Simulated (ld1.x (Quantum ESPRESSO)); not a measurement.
**A PAW potential for curium, from input to tests**

Task: generate the file, and judge it by its errors in other configurations, its logarithmic derivatives, its ghosts and its cutoff.

Program: ld1.x (Quantum ESPRESSO) 7.5. Reference atom: LDA (PW92), scalar-relativistic, spherical and spin-unpolarised. All values are calculated.

### 1 Settings

The settings as typed:

- element: curium (Cm, Z = 96)
- type: PAW
- frozen core: [Xe] 4f14 5d10
- valence charge: 18
- reference configuration: 5f7 6s2 6p6 6d1 7s2 7p0
- partial waves: 6s (bound): rcut 1.70, rcutus 2.00 bohr; 7s (bound): rcut 1.70, rcutus 2.00 bohr; 6p (bound): rcut 2.20, rcutus 2.60 bohr; 7p (bound, empty): rcut 2.20, rcutus 2.60 bohr; 6d (bound): rcut 2.65, rcutus 3.40 bohr; 6d channel at 0.3 Ry: rcut 2.65, rcutus 3.40 bohr; 5f (bound): rcut 1.15, rcutus 1.60 bohr; 5f channel at -0.05 Ry: rcut 1.15, rcutus 1.60 bohr
- local potential: all-electron potential smoothed inside 1.40 bohr (lloc = -1)
- core correction: Bessel-smoothed model core inside 1.65 bohr
- augmentation charge: BESSEL, radius 1.15 bohr

The nodes and maxima of the atom's own shells, from an earlier all-electron run, set the scale for the radii.

All-electron outer shells of the reference configuration (LDA (PW92), scalar-relativistic, ld1.x):

| shell | level (eV) | outermost node (bohr) | outermost maximum (bohr) |
| --- | --- | --- | --- |
| 5p | -247.42 | 0.38 | 0.65 |
| 5d | -121.03 | 0.40 | 0.73 |
| 6s | -56.28 | 0.71 | 1.23 |
| 6p | -26.10 | 0.82 | 1.49 |
| 5f | -6.92 | 0.40 | 0.91 |
| 7s | -4.70 | 1.60 | 3.23 |
| 6d | -2.18 | 0.98 | 2.25 |
| 7p | -1.18 | 2.06 | 4.76 |

### 2 The generation run

Contents of Cm.in:

```
 &input
   title='Cm', zed=96., rel=1, dft='PW', iswitch=3,
   config='[Rn] 5f7 6d1 7s2 7p0',
   nld=4, rlderiv=3.70, eminld=-6.0, emaxld=5.0, deld=0.02
 /
 &inputp
   pseudotype=3, lpaw=.true., tm=.true., lloc=-1, rcloc=1.40,
   nlcc=.true., new_core_ps=.true., rcore=1.65,
   which_augfun='BESSEL', rmatch_augfun=1.15,
   file_pseudopw='Cm.UPF', file_wfcaegen='ae.wfc', file_wfcncgen='nc.wfc', file_beta='beta', file_chi='chi', file_wfcusgen='us.wfc'
 /
8
6S  1  0   2.00   0.00  1.70  2.00  0.0
7S  2  0   2.00   0.00  1.70  2.00  0.0
6P  2  1   6.00   0.00  2.20  2.60  0.0
7P  3  1   0.00   0.00  2.20  2.60  0.0
6D  3  2   1.00   0.00  2.65  3.40  0.0
6D  3  2   0.00   0.30  2.65  3.40  0.0
5F  4  3   7.00   0.00  1.15  1.60  0.0
5F  4  3   0.00  -0.05  1.15  1.60  0.0
 &test
   configts(1)='5f7 6s2 6p6 6d1 7s2 7p0'
 /
```

Launch:

```
$ ld1.x < Cm.in > Cm.out
```

Output in Cm.out (without the banner and most projector matrices):

```text
     Program LD1 v.7.5
     --------------------------- All-electron run ----------------------------

     Cm
     scalar relativistic calculation

     atomic number is 96.00
     dft =PW   lsd =0 sic =0 latt =0  beta=0.20 tr2=1.0E-14
     Exchange-correlation= PW
                           (   1   4   0   0   0   0   0)
     mesh =1295 r(mesh) = 100.54967 a.u. xmin = -7.00 dx = 0.01250
     1 Ry =  13.60569312 eV, c = 137.03599908

     n l     nl                  e(Ry)          e(Ha)          e(eV)
     1 0     1S 1( 2.00)     -9473.3303     -4736.6652   -128891.2250
     2 0     2S 1( 2.00)     -1800.9668      -900.4834    -24503.4014
     2 1     2P 1( 6.00)     -1471.4554      -735.7277    -20020.1701
     3 0     3S 1( 2.00)      -461.1002      -230.5501     -6273.5884
     3 1     3P 1( 6.00)      -370.6570      -185.3285     -5043.0459
     4 0     4S 1( 2.00)      -120.5525       -60.2762     -1640.1999
     4 1     4P 1( 6.00)       -91.0857       -45.5428     -1239.2836
     3 2     3D 1(10.00)      -297.6767      -148.8384     -4050.0984
     5 0     5S 1( 2.00)       -27.5223       -13.7612      -374.4603
     5 1     5P 1( 6.00)       -18.1851        -9.0925      -247.4207
     4 2     4D 1(10.00)       -63.3564       -31.6782      -862.0084
     6 0     6S 1( 2.00)        -4.1367        -2.0683       -56.2826
     5 2     5D 1(10.00)        -8.8955        -4.4477      -121.0291
     4 3     4F 1(14.00)       -34.5922       -17.2961      -470.6504
     6 1     6P 1( 6.00)        -1.9186        -0.9593       -26.1036
     5 3     5F 1( 7.00)        -0.5088        -0.2544        -6.9222
     6 2     6D 1( 1.00)        -0.1600        -0.0800        -2.1767
     7 0     7S 1( 2.00)        -0.3458        -0.1729        -4.7047
     7 1     7P 1( 0.00)        -0.0868        -0.0434        -1.1813

     final scf error:  3.1E-15 reached in  37 iterations

     Etot =  -62420.739493 Ry,  -31210.369746 Ha, -849277.426047 eV

     Ekin =   74968.226537 Ry,   37484.113269 Ha, 1019994.684240 eV
     Encl = -159461.750603 Ry,  -79730.875301 Ha,-2169587.643554 eV
     Eh   =   23062.558581 Ry,   11531.279291 Ha,  313782.094689 eV
     Exc  =    -989.774009 Ry,    -494.887004 Ha,  -13466.561421 eV

     normalization and overlap integrals

     s(1S/1S) =  1.000000  <r> =   0.0128  <r2> =    0.0002  r(max) =   0.0075
     s(2S/2S) =  1.000000  <r> =   0.0537  <r2> =    0.0034  r(max) =   0.0450
     s(2P/2P) =  1.000000  <r> =   0.0507  <r2> =    0.0032  r(max) =   0.0392
     s(3S/3S) =  1.000000  <r> =   0.1386  <r2> =    0.0220  r(max) =   0.1285
     s(3P/3P) =  1.000000  <r> =   0.1439  <r2> =    0.0241  r(max) =   0.1318
     s(4S/4S) =  1.000000  <r> =   0.2988  <r2> =    0.1007  r(max) =   0.2860
     s(4P/4P) =  1.000000  <r> =   0.3240  <r2> =    0.1191  r(max) =   0.3082
     s(3D/3D) =  1.000000  <r> =   0.1312  <r2> =    0.0201  r(max) =   0.1079
     s(5S/5S) =  1.000000  <r> =   0.6123  <r2> =    0.4191  r(max) =   0.5831
     s(5P/5P) =  1.000000  <r> =   0.6921  <r2> =    0.5376  r(max) =   0.6526
     s(4D/4D) =  1.000000  <r> =   0.3353  <r2> =    0.1292  r(max) =   0.3082
     s(6S/6S) =  1.000000  <r> =   1.3421  <r2> =    2.0130  r(max) =   1.2345
     s(5D/5D) =  1.000000  <r> =   0.8044  <r2> =    0.7346  r(max) =   0.7303
     s(4F/4F) =  1.000000  <r> =   0.3276  <r2> =    0.1250  r(max) =   0.2653
     s(6P/6P) =  1.000000  <r> =   1.6827  <r2> =    3.1942  r(max) =   1.4891
     s(5F/5F) =  1.000000  <r> =   1.2317  <r2> =    1.8800  r(max) =   0.9145
     s(6D/6D) =  1.000000  <r> =   3.1701  <r2> =   12.2592  r(max) =   2.2494
     s(7S/7S) =  1.000000  <r> =   3.7917  <r2> =   16.2983  r(max) =   3.2322
     s(7P/7P) =  1.000000  <r> =   5.8304  <r2> =   39.1673  r(max) =   4.7619

     ------------------------ End of All-electron run ------------------------

     --------------------- Generating PAW atomic setup --------------------

      Generating local potential from pseudized AE potential:
      Matching radius rcloc =   1.4000

      Local pseudo, rcloc= 1.399 Estimated cut-off energy=    12.85 Ry

      Computing core charge for nlcc:

       r > 1.67 : true rho core
      Core charge pseudized with two Bessel functions
      Integrated core pseudo-charge :   5.03
      Wfc-us  6S rcutus= 1.985  Estimated cut-off energy=    13.86 Ry
      Wfc-us  7S rcutus= 1.985  Estimated cut-off energy=    27.08 Ry
      Wfc-us  6P rcutus= 2.613  Estimated cut-off energy=    12.55 Ry
      Wfc-us  7P rcutus= 2.613  Estimated cut-off energy=    23.03 Ry
      Wfc-us  6D rcutus= 3.441  Estimated cut-off energy=     9.72 Ry
      Wfc-us  6D rcutus= 3.441  Estimated cut-off energy=    13.30 Ry
      Wfc-us  5F rcutus= 1.585  Estimated cut-off energy=    63.23 Ry
      Wfc-us  5F rcutus= 1.585  Estimated cut-off energy=    66.41 Ry

     Required augmentation: BESSEL   radius:    1.150000
     Suggested rho cutoff for augmentation: 114.95 Ry

     Estimated PAW energy =-1150.904383 Ryd

     The PAW screened D coefficients
    23.52474     8.95569     0.00000     0.00000     0.00000     0.00000
     0.00000     0.00000
     8.95569     3.45735     0.00000     0.00000     0.00000     0.00000
     0.00000     0.00000
     0.00000     0.00000     2.59950     1.92411     0.00000     0.00000
     0.00000     0.00000
     0.00000     0.00000     1.92411     1.05964     0.00000     0.00000
     0.00000     0.00000
     0.00000     0.00000     0.00000     0.00000     0.13387     0.15165
     0.00000     0.00000
     0.00000     0.00000     0.00000     0.00000     0.15165     0.15212
     0.00000     0.00000
     0.00000     0.00000     0.00000     0.00000     0.00000     0.00000
    -1.32566    -0.73616
     0.00000     0.00000     0.00000     0.00000     0.00000     0.00000
    -0.73616    -0.40539

     The PAW descreened D coefficients (US)
    -3.30464    -1.13932     0.00000     0.00000     0.00000     0.00000
     0.00000     0.00000
    -1.13932    -0.48591     0.00000     0.00000     0.00000     0.00000
     0.00000     0.00000
     0.00000     0.00000     3.48487    -2.46638     0.00000     0.00000
     0.00000     0.00000
     0.00000     0.00000    -2.46638    -2.01352     0.00000     0.00000
     0.00000     0.00000
     0.00000     0.00000     0.00000     0.00000     3.86411     2.78098
     0.00000     0.00000
     0.00000     0.00000     0.00000     0.00000     2.78098     1.99033
     0.00000     0.00000
     0.00000     0.00000     0.00000     0.00000     0.00000     0.00000
     8.27441     5.01403
     0.00000     0.00000     0.00000     0.00000     0.00000     0.00000
     5.01403     3.03799

     ------------------- End of pseudopotential generation -------------------

     [... the all-electron block is printed once more ...]


     Computing logarithmic derivative in   3.68556
     Computing logarithmic derivative in   3.68556
     Computing the partial wave expansion
     R is outside the sphere for l=    0 j= 0.00
     R is outside the sphere for l=    0 j= 0.00
     R is outside the sphere for l=    1 j= 0.00
     R is outside the sphere for l=    1 j= 0.00
     R is outside the sphere for l=    2 j= 0.00
     R is outside the sphere for l=    2 j= 0.00
     R is outside the sphere for l=    3 j= 0.00
     R is outside the sphere for l=    3 j= 0.00

     ---------------------- Testing the pseudopotential ----------------------

     Cm
     scalar relativistic calculation

     atomic number is 96.00   valence charge is 18.00
     dft = SLA  PW   NOGX NOGC   lsd =0 sic =0 latt =0  beta=0.20 tr2=1.0E-14
     mesh =1295 r(mesh) = 100.54967 xmin = -7.00 dx = 0.01250

     n l     nl             e AE (Ry)        e PS (Ry)    De AE-PS (Ry)
     4 3     5F   1( 7.00)       -0.50877       -0.50870       -0.00007
     1 0     6S   1( 2.00)       -4.13670       -4.13662       -0.00008
     2 1     6P   1( 6.00)       -1.91858       -1.91854       -0.00004
     3 2     6D   1( 1.00)       -0.15998       -0.15997       -0.00001
     2 0     7S   1( 2.00)       -0.34579       -0.34578       -0.00001
     3 1     7P   1( 0.00)       -0.08682       -0.08682       -0.00000

     eps = 4.5E-16  iter = 15

     Etot =  -62420.739493 Ry,  -31210.369746 Ha, -849277.426047 eV
     Etotps = -1150.904382 Ry,    -575.452191 Ha,  -15658.851831 eV

     Ekin =     393.140107 Ry,     196.570053 Ha,    5348.943647 eV
     Encl =    -728.070111 Ry,    -364.035055 Ha,   -9905.898499 eV
     Ehrt =     173.799836 Ry,      86.899918 Ha,    2364.667229 eV
     Ecxc =    -989.774213 Ry,    -494.887107 Ha,  -13466.564208 eV
     (Ecc =      -6.741828 Ry,      -3.370914 Ha,     -91.727242 eV)

     ---------------------- End of pseudopotential test ----------------------
```

Wall time 2.4 s (1 thread of Neoverse-V1, shared host). (Generation and the later configuration tests together.)

All-electron and pseudo partial waves u(r) = r·R(r), from the program's wave files:

| r (bohr) | 7s AE | 7s PS |
| --- | --- | --- |
| 0.170 | -0.0471 | -0.1821 |
| 0.340 | 0.0172 | -0.3371 |
| 0.510 | 0.1775 | -0.4434 |
| 0.680 | 0.0207 | -0.4896 |
| 0.850 | -0.1780 | -0.4753 |
| 1.020 | -0.2735 | -0.4095 |
| 1.190 | -0.2600 | -0.3070 |
| 1.360 | -0.1745 | -0.1836 |
| 1.530 | -0.0543 | -0.0527 |
| 1.700 | 0.0744 | 0.0760 |
| 1.870 | 0.1960 | 0.1962 |
| 2.040 | 0.3025 | 0.3025 |
| 2.210 | 0.3907 | 0.3907 |
| 2.380 | 0.4603 | 0.4603 |
| 2.550 | 0.5127 | 0.5127 |
| 2.720 | 0.5496 | 0.5496 |
| 2.890 | 0.5733 | 0.5733 |
| 3.060 | 0.5857 | 0.5857 |
| 3.230 | 0.5890 | 0.5890 |
| 3.400 | 0.5848 | 0.5848 |
| 3.570 | 0.5746 | 0.5746 |
| 3.740 | 0.5597 | 0.5597 |
| 3.910 | 0.5413 | 0.5413 |
| 4.080 | 0.5202 | 0.5202 |
| 4.250 | 0.4972 | 0.4972 |
| 4.420 | 0.4730 | 0.4730 |

### 3 Configuration tests

Contents of Cm.test.in:

```
 &input
   title='Cm', zed=96., rel=1, dft='PW', iswitch=2,
   config='[Rn] 5f7 6d1 7s2 7p0'
 /
 &test
   file_pseudo='Cm.UPF', nconf=10,
   configts(1)='5f7 6s2 6p6 6d1 7s2 7p0',
   configts(2)='5f7 6s2 6p6 6d1 7s1 7p0',
   configts(3)='5f7 6s2 6p6 6d1 7s0 7p0',
   configts(4)='5f7 6s2 6p6 6d0 7s0 7p0',
   configts(5)='5f8 6s2 6p6 6d1 7s0 7p0',
   configts(6)='5f6 6s2 6p6 6d2 7s2 7p0',
   configts(7)='5f7 6s2 6p6 6d1.5 7s1.5 7p0',
   configts(8)='5f7 6s2 6p6 6d0 7s2 7p1',
   configts(9)='5f7 6s2 6p6 6d1 7s2 7p0', lsdts(9)=1,
   configts(10)='5f7 6s2 6p6 6d1 7s1 7p0', lsdts(10)=1
 /
```

Launch:

```
$ ld1.x < Cm.test.in > Cm.test.out
```

Cm.test.out, the pseudopotential blocks, cut to the lines that bear on the results:

```text
     ---------------------- Testing the pseudopotential ----------------------

     Cm
     scalar relativistic calculation

     atomic number is 96.00   valence charge is 18.00
     dft =SLA  PW   NOGX NOGC   lsd =0 sic =0 latt =0  beta=0.20 tr2=1.0E-14
     mesh =1295 r(mesh) = 100.54967 xmin = -7.00 dx = 0.01250

     n l     nl             e AE (Ry)        e PS (Ry)    De AE-PS (Ry)
     4 3     5F   1( 7.00)       -0.50877       -0.50870       -0.00007
     1 0     6S   1( 2.00)       -4.13670       -4.13662       -0.00008
     2 1     6P   1( 6.00)       -1.91858       -1.91854       -0.00004
     3 2     6D   1( 1.00)       -0.15998       -0.15997       -0.00001
     2 0     7S   1( 2.00)       -0.34579       -0.34578       -0.00001
     3 1     7P   1( 0.00)       -0.08682       -0.08682       -0.00000

     eps = 4.6E-16  iter = 15

     Etot =  -62420.739493 Ry,  -31210.369746 Ha, -849277.426047 eV
     Etotps = -1150.904382 Ry,    -575.452191 Ha,  -15658.851831 eV

     Ekin =     393.140107 Ry,     196.570053 Ha,    5348.943647 eV
     Encl =    -728.070111 Ry,    -364.035055 Ha,   -9905.898500 eV
     Ehrt =     173.799836 Ry,      86.899918 Ha,    2364.667229 eV
     Ecxc =    -989.774213 Ry,    -494.887107 Ha,  -13466.564208 eV
     (Ecc =      -6.741828 Ry,      -3.370914 Ha,     -91.727242 eV)

     ---------------------- End of pseudopotential test ----------------------

     ---------------------- Testing the pseudopotential ----------------------

     Cm
     [...]
     n l     nl             e AE (Ry)        e PS (Ry)    De AE-PS (Ry)
     4 3     5F   1( 7.00)       -0.98632       -0.99469        0.00837  !
     1 0     6S   1( 2.00)       -4.61581       -4.61967        0.00387
     2 1     6P   1( 6.00)       -2.39627       -2.39865        0.00238
     3 2     6D   1( 1.00)       -0.59477       -0.59356       -0.00120
     2 0     7S   1( 1.00)       -0.74837       -0.74862        0.00025
     3 1     7P   1( 0.00)       -0.41354       -0.41186       -0.00168

     eps = 3.3E-15  iter = 20

     Etot =  -62420.197119 Ry,  -31210.098559 Ha, -849270.046678 eV
     Etotps = -1150.361570 Ry,    -575.180785 Ha,  -15651.466508 eV
     dEtot_ae =       0.542374 Ry
     dEtot_ps =       0.542811 Ry,   Delta E=      -0.000438 Ry

     [...]
     ---------------------- End of pseudopotential test ----------------------
```

8 tests gave no usable energy difference (5f7 6s2 6p6 6d1 7s0 7p0; 5f7 6s2 6p6 6d0 7s0 7p0; 5f8 6s2 6p6 6d1 7s0 7p0; 5f6 6s2 6p6 6d2 7s2 7p0; others); the test run stopped with "negative rho".

The tests as a table, with energies relative to 5f7 6s2 6p6 6d1 7s2 7p0.

| valence configuration | charge | ΔE all-electron (eV) | error AE − PS (meV) |
| --- | --- | --- | --- |
| 5f7 6s2 6p6 6d1 7s1 7p0 | +1 | 7.379 | -6.0 |

### 4 Logarithmic derivatives

Taken from the files of the generation run. The phase is arctan(r·u′/u) with u = r·R, unwrapped, with energies in Ry. A pole is an energy at which the radial function vanishes at the test radius. The pseudo phase is shifted by a multiple of π to meet the all-electron one at the reference energy. Levels narrower than the energy grid can be missing from the poles. Left out: p, where the overlap operator is not positive , so their phases aren't trusted. The last column is the largest difference on the grid between −1 and +1 Ry.

| channel | radius (bohr) | reference (Ry) | poles AE | poles PS | window around the reference with phases within 0.05 rad (Ry) | largest difference near zero (rad) |
| --- | --- | --- | --- | --- | --- | --- |
| s | 3.69 | -0.35 | -4.13, 0.65 | -4.13, 0.65 | below 2.5 | 0.000 |
| d | 3.69 | -0.16 | 0.23, 3.73 | -1.07, 0.23, 3.92 | -1.1 to 1.7 | 0.001 |
| f | 3.69 | -0.51 | -0.49, 2.36 | -0.49, 2.36 | below 4.1 | 0.001 |

Phases (rad) along the scan:

| E (Ry) | f AE | f PS | s AE | s PS |
| --- | --- | --- | --- | --- |
| -6.00 | 1.463 | 1.463 | 1.454 | 1.454 |
| -5.48 | 1.459 | 1.459 | 1.447 | 1.447 |
| -4.96 | 1.453 | 1.453 | 1.440 | 1.440 |
| -4.44 | 1.447 | 1.447 | 1.429 | 1.429 |
| -3.92 | 1.440 | 1.440 | -1.717 | -1.717 |
| -3.40 | 1.431 | 1.431 | -1.733 | -1.733 |
| -2.88 | 1.421 | 1.421 | -1.752 | -1.752 |
| -2.36 | 1.407 | 1.407 | -1.779 | -1.779 |
| -1.84 | 1.389 | 1.389 | -1.822 | -1.822 |
| -1.32 | 1.363 | 1.363 | -1.908 | -1.908 |
| -0.80 | 1.312 | 1.312 | -2.184 | -2.184 |
| -0.28 | -1.831 | -1.831 | -3.920 | -3.920 |
| 0.24 | -1.977 | -1.977 | -4.587 | -4.587 |
| 0.76 | -2.456 | -2.456 | -4.735 | -4.735 |
| 1.28 | -4.126 | -4.127 | -4.825 | -4.827 |
| 1.80 | -4.568 | -4.569 | -4.934 | -4.938 |
| 2.32 | -4.705 | -4.705 | -5.193 | -5.215 |
| 2.84 | -4.796 | -4.796 | -6.624 | -6.763 |
| 3.36 | -4.910 | -4.912 | -7.529 | -7.559 |
| 3.88 | -5.248 | -5.261 | -7.704 | -7.719 |
| 4.40 | -7.156 | -7.183 | -7.777 | -7.790 |
| 4.92 | -7.643 | -7.648 | -7.822 | -7.834 |

### 5 Cutoff and ghost test in a Bessel basis

A separate test, outside the generator: the pseudo-atom's Hamiltonian at the reference potential is diagonalised in spherical Bessel functions j_l(qr) that vanish at 20 bohr, with q² up to the cutoff.

No cutoffs are read. The overlap operator is not positive in p (lowest eigenvalue -0.206), so the test is not defined there. Ghost test: ghost states, bound below the all-electron valence or empty levels of the same l: s at -546.7 eV, d at -14.6 eV (p not tested).

### 6 What came out

| quantity | value |
| --- | --- |
| cutoffs | not determined |
| bound ghosts | s at -546.75 eV, d at -14.61 eV |
| largest test error (AE − PS) | -6.0 meV, for 5f7 6s2 6p6 6d1 7s1 7p0 (8 tests unsolved) |
| largest phase difference near zero energy, channels read | 0.001 rad |
| lowest eigenvalue of the overlap (Bessel basis) | -0.206 (p) |

A bound ghost (s, d) makes it unfit for use: electrons can fall into a state that the atom doesn't have. The overlap operator is not positive definite in p, so a plane-wave run would break down once the basis is large enough. The worst unpolarised test, 5f7 6s2 6p6 6d1 7s1 7p0, is off by 6.0 meV on 7.4 eV; by total energies transferability rates as good where solved. Atomic tests can pass in spite of a ghost, since they solve only for the levels asked. The test run broke off, so later configurations gave nothing; the verdict rests on few tests. No cutoffs are read. Near zero energy the phases of the channels with partial waves that could be evaluated agree within 0.001 rad. The pseudo curves have a pole with no partner nearby in the atom's: d at -1.07 Ry. All of this concerns the isolated atom, not yet a solid.
